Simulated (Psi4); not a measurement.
**AlSiNH6O (SMILES O[SiH2][NH][AlH2]) at M06-L/6-31G(d) (spherical functions)**

Aim: the vertical singlet–triplet gap of AlSiNH6O at M06-L/6-31G* (spherical functions), from 2 runs. 

The calculation is run with Psi4 1.11.

1 further run of the same task is left out (set aside as unsound or not needed).

## (1) The structure to begin with

AlSiNH6O: 10 atoms, total charge 0, spin state singlet. SMILES: `O[SiH2][NH][AlH2]`. Geometry: relaxed at PBE0-D4/def2-TZVP. This is one conformer, not always the lowest.

Bond lengths: O1–Si2 1.650 Å, Si2–N3 1.711 Å, N3–Al4 1.785 Å, O1–H5 0.958 Å, Si2–H6 1.486 Å, Si2–H7 1.491 Å, N3–H8 1.013 Å, Al4–H9 1.580 Å, Al4–H10 1.583 Å. Some angles: O1–Si2–N3 109.6°, Si2–N3–Al4 128.8°, O1–Si2–H6 111.3°, O1–Si2–H7 107.7°, N3–Si2–H6 106.5°, N3–Si2–H7 112.1°, Si2–O1–H5 117.1°, Si2–N3–H8 114.7°, Al4–N3–H8 116.5°, N3–Al4–H9 118.3°.

## (2) Energy and gradient at M06-L/6-31G(d) (spherical functions)

The input, job.py:

```python
import psi4

psi4.set_memory('2200 MB')
psi4.set_num_threads(1)
psi4.core.set_output_file('output.dat', False)

molecule = psi4.geometry("""
O     -1.817400    -0.693800    -1.056500
Si    -0.576600     0.373900    -0.851600
N      0.693300    -0.382300     0.009600
Al     1.233300    -0.094800     1.686300
H     -2.399800    -0.547900    -1.803100
H     -1.000200     1.543800    -0.039500
H     -0.142800     0.831300    -2.203200
H      1.159400    -1.127800    -0.493000
H      0.508400     1.030600     2.525200
H      2.425400    -0.984200     2.228700
units angstrom
symmetry c1
""")

psi4.set_options({
    'puream': True,
    'e_convergence': 1e-09,
    'd_convergence': 1e-08,
    'scf_type': 'pk',
    'dft_radial_points': 99,
    'dft_spherical_points': 590,
})

result, w = psi4.gradient("m06-l/6-31G*", return_wfn=True)
print('gradient / Eh bohr^-1')
print(result.np.round(6))
print(f'energy = {w.energy():.10f} Eh')
for k, v in sorted(psi4.core.scalar_variables().items()):
    print(f'{k:45s} {v:18.10f}')
```

On the command line:

```console
$ python job.py
```

output.dat:

```text
[...]
  Running in c1 symmetry.
[...]
  Nuclear repulsion =  207.762866418243391
[...]
  Multiplicity = 1
[...]
  Nalpha       = 24
  Nbeta        = 24
[...]
    Number of basis functions: 76
[...]
   @RKS iter   1:  -665.03848766885847   -2.36464e-01   1.40484e-02 ADIIS/DIIS
[...]
   @RKS iter  12:  -665.52637454907062   -2.61480e-12   4.65706e-09 DIIS
[...]
    Orbital Energies [Eh]
    ---------------------
    Doubly Occupied:
       1A    -65.841489     2A    -55.746969     3A    -18.969281
       4A    -14.151873     5A     -5.256018     6A     -4.090971
       7A     -3.566336     8A     -3.565258     9A     -3.564185
      10A     -2.602571    11A     -2.594959    12A     -2.593544
      13A     -0.973648    14A     -0.797421    15A     -0.515999
      16A     -0.444367    17A     -0.416376    18A     -0.374249
      19A     -0.332571    20A     -0.314593    21A     -0.293785
      22A     -0.275861    23A     -0.264395    24A     -0.244050
[...]
  @RKS Final Energy:  -665.52637454907062
   => Energetics <=
    Nuclear Repulsion Energy =            207.7628664182433909
    One-Electron Energy =               -1334.4095427149163697
    Two-Electron Energy =                 518.6008631560848698
    DFT Exchange-Correlation Energy =     -57.4805614084825720
    Empirical Dispersion Energy =           0.0000000000000000
    VV10 Nonlocal Energy =                  0.0000000000000000
    Total Energy =                       -665.5263745490706242
[...]
 Multipole Moments:
 ------------------------------------------------------------------------------------
     Multipole            Electronic (a.u.)      Nuclear  (a.u.)        Total (a.u.)
 ------------------------------------------------------------------------------------
 L = 1.  Multiply by 2.5417464519 to convert [e a0] to [Debye]
 Dipole X            :          0.5835256           -0.5649356            0.0185900
 Dipole Y            :         -1.2868837            1.1974702           -0.0894135
 Dipole Z            :          1.0726971           -1.6518771           -0.5791800
 Magnitude           :                                                    0.5863359
[...]
  -Total Gradient:
     Atom            X                  Y                   Z
    ------   -----------------  -----------------  -----------------
       1        0.003511295888     0.007595842561    -0.003045578258
       2       -0.000215117187    -0.009730173723     0.003322244010
       3       -0.002034753039     0.000481377797    -0.000898830148
       4       -0.001342862157    -0.000557539896    -0.004262265137
       5        0.002696521887    -0.001254291926     0.003832549401
       6       -0.002011316714     0.001686842221     0.001086163360
       7        0.000208984754    -0.000110805525    -0.001876898355
       8       -0.001012416127     0.001996746956     0.001300740304
       9        0.000268409915    -0.000351321596    -0.000020903086
      10       -0.000375739261     0.000269469212    -0.000138029797
[...]
```

The script printed:

```text
gradient / Eh bohr^-1
[[ 3.511e-03  7.596e-03 -3.046e-03]
 [-2.150e-04 -9.730e-03  3.322e-03]
 [-2.035e-03  4.810e-04 -8.990e-04]
 [-1.343e-03 -5.580e-04 -4.262e-03]
 [ 2.697e-03 -1.254e-03  3.833e-03]
 [-2.011e-03  1.687e-03  1.086e-03]
 [ 2.090e-04 -1.110e-04 -1.877e-03]
 [-1.012e-03  1.997e-03  1.301e-03]
 [ 2.680e-04 -3.510e-04 -2.100e-05]
 [-3.760e-04  2.690e-04 -1.380e-04]]
energy = -665.5263745491 Eh
CURRENT ENERGY                                   -665.5263745491
CURRENT REFERENCE ENERGY                         -665.5263745491
DD SOLVATION ENERGY                                 0.0000000000
DFT FUNCTIONAL TOTAL ENERGY                      -665.5263745491
DFT TOTAL ENERGY                                 -665.5263745491
DFT VV10 ENERGY                                     0.0000000000
DFT XC ENERGY                                     -57.4805614085
GRID ELECTRONS ALPHA                               23.9999993705
GRID ELECTRONS BETA                                23.9999993705
GRID ELECTRONS TOTAL                               47.9999987410
NUCLEAR REPULSION ENERGY                          207.7628664182
ONE-ELECTRON ENERGY                             -1334.4095427149
PCM POLARIZATION ENERGY                             0.0000000000
PE ENERGY                                           0.0000000000
SCF ITERATION ENERGY                             -665.5263745491
SCF ITERATIONS                                     12.0000000000
SCF TOTAL ENERGY                                 -665.5263745491
TWO-ELECTRON ENERGY                               518.6008631561
XC GRID RADIAL POINTS                              99.0000000000
XC GRID SPHERICAL POINTS                          590.0000000000
XC GRID TOTAL POINTS                           554972.0000000000
```

Run time: 27 s. Hardware: 1 thread of Intel Xeon 6975P-C (Granite Rapids), shared host; peak memory 1.6 GiB.

## (3) The triplet: the energy at UM06-L/6-31G(d) (spherical functions)

The input, alh6nosi.json:

```json
{
 "schema_name": "qcschema_input",
 "schema_version": 1,
 "molecule": {
  "schema_name": "qcschema_molecule",
  "schema_version": 2,
  "symbols": ["O", "Si", "N", "Al", "H", "H", "H", "H", "H", "H"],
  "geometry": [-3.43438826, -1.31109199, -1.99649565, -1.08961608, 0.7065686, -1.60929077, 1.31014712, -0.7224423, 0.01814137, 2.33059923, -0.17914604, 3.18664516, -4.53496475, -1.03538094, -3.40736518, -1.89010407, 2.91735919, -0.07464418, -0.26985289, 1.57092933, -4.1634446, 2.19094847, -2.13123312, -0.93163498, 0.96073676, 1.94755174, 4.77193641, 4.58334174, -1.85986845, 4.21163261],
  "molecular_charge": 0,
  "molecular_multiplicity": 3,
  "fix_symmetry": "c1"
 },
 "driver": "energy",
 "model": {
  "method": "m06-l",
  "basis": "6-31G*"
 },
 "keywords": {
  "reference": "uks",
  "puream": true,
  "e_convergence": 1e-09,
  "d_convergence": 1e-08,
  "scf_type": "pk",
  "dft_radial_points": 99,
  "dft_spherical_points": 590,
  "maxiter": 100,
  "scf_properties": ["MAYER_INDICES", "DIPOLE", "WIBERG_LOWDIN_INDICES"]
 }
}
```

On the command line:

```console
$ psi4 --qcschema alh6nosi.json -n 1 --memory 2200MB
```

stdout:

```text
[...]
  Running in c1 symmetry.
[...]
  Nuclear repulsion =  207.762866481954291
[...]
  Multiplicity = 3
[...]
  Nalpha       = 25
  Nbeta        = 23
[...]
    Number of basis functions: 76
[...]
   @UKS iter   1:  -664.78981096903101    1.22129e-02   1.43298e-02 DIIS/ADIIS
[...]
   @UKS iter  71:  -665.32758727143960   -2.27374e-12   7.96995e-09 DIIS
[...]
   @S^2 Observed:                2.007560698E+00
[...]
    Orbital Energies [Eh]
    ---------------------
    Alpha Occupied:
       1A    -65.883061     2A    -55.723955     3A    -19.007486
       4A    -14.226466     5A     -5.298730     6A     -4.072779
       7A     -3.609150     8A     -3.608110     9A     -3.606452
      10A     -2.580150    11A     -2.578866    12A     -2.578019
      13A     -1.011047    14A     -0.873418    15A     -0.559053
      16A     -0.493507    17A     -0.462473    18A     -0.416999
      19A     -0.366796    20A     -0.347768    21A     -0.338784
      22A     -0.325413    23A     -0.297873    24A     -0.293117
      25A     -0.074740
    Alpha Virtual:
[...]
  @UKS Final Energy:  -665.32758727143960
   => Energetics <=
    Nuclear Repulsion Energy =            207.7628664819542905
    One-Electron Energy =               -1332.9610818938249395
    Two-Electron Energy =                 517.2465372188518131
    DFT Exchange-Correlation Energy =     -57.3759090784206975
    Empirical Dispersion Energy =           0.0000000000000000
    VV10 Nonlocal Energy =                  0.0000000000000000
    Total Energy =                       -665.3275872714395973
[...]
 Multipole Moments:
 ------------------------------------------------------------------------------------
     Multipole            Electronic (a.u.)      Nuclear  (a.u.)        Total (a.u.)
 ------------------------------------------------------------------------------------
 L = 1.  Multiply by 2.5417464519 to convert [e a0] to [Debye]
 Dipole X            :         -0.1307644           -0.5649356           -0.6957000
 Dipole Y            :         -1.2971656            1.1974702           -0.0996954
 Dipole Z            :         -0.3697756           -1.6518771           -2.0216526
 Magnitude           :                                                    2.1403310
[...]
```

The result, in JSON:

```text
{
 "driver": "energy",
 "model": {
  "method": "m06-l",
  "basis": "6-31G*"
 },
 "success": true,
 "return_result": -665.3275872714396,
 "properties": {
  "calcinfo_nbasis": 76,
  "calcinfo_nmo": 76,
  "calcinfo_nalpha": 25,
  "calcinfo_nbeta": 23,
  "calcinfo_natom": 10,
  "nuclear_repulsion_energy": 207.7628664819543,
  "return_energy": -665.3275872714396,
  "scf_one_electron_energy": -1332.961081893825,
  "scf_two_electron_energy": 517.2465372188518,
  "scf_xc_energy": -57.3759090784207,
  "scf_dipole_moment": [-0.6956999958264012, -0.09969538551125057, -2.021652623150376],
  "scf_total_energy": -665.3275872714396,
  "scf_iterations": 71
 }
}
```

Run time: 2.7 min. Hardware: 1 thread of Intel Xeon 6975P-C (Granite Rapids), shared host; peak memory 1.6 GiB.

## (4) What came out

At M06-L/6-31G* (spherical functions):

| quantity | value |
| --- | --- |
| singlet: total energy | -665.52637 Eh |
| singlet: dipole moment | 1.49 D |
| singlet: HOMO energy | -6.64 eV |
| singlet: LUMO energy | -1.00 eV |
| singlet: HOMO–LUMO gap | 5.64 eV |
| singlet: largest force on an atom | 0.529 eV/Å |
| triplet: total energy | -665.32759 Eh |
| triplet: dipole moment | 5.44 D |
| triplet: HOMO energy (highest over α and β) | -2.03 eV |
| triplet: ⟨S²⟩ | 2.008 |
| vertical energy of the triplet above the singlet | 5.409 eV |

In words: At this shape the triplet lies 5.41 eV (125 kcal/mol) above the singlet. The largest force (singlet) is 0.53 eV/Å: the shape isn't a stationary point for this species at this level.
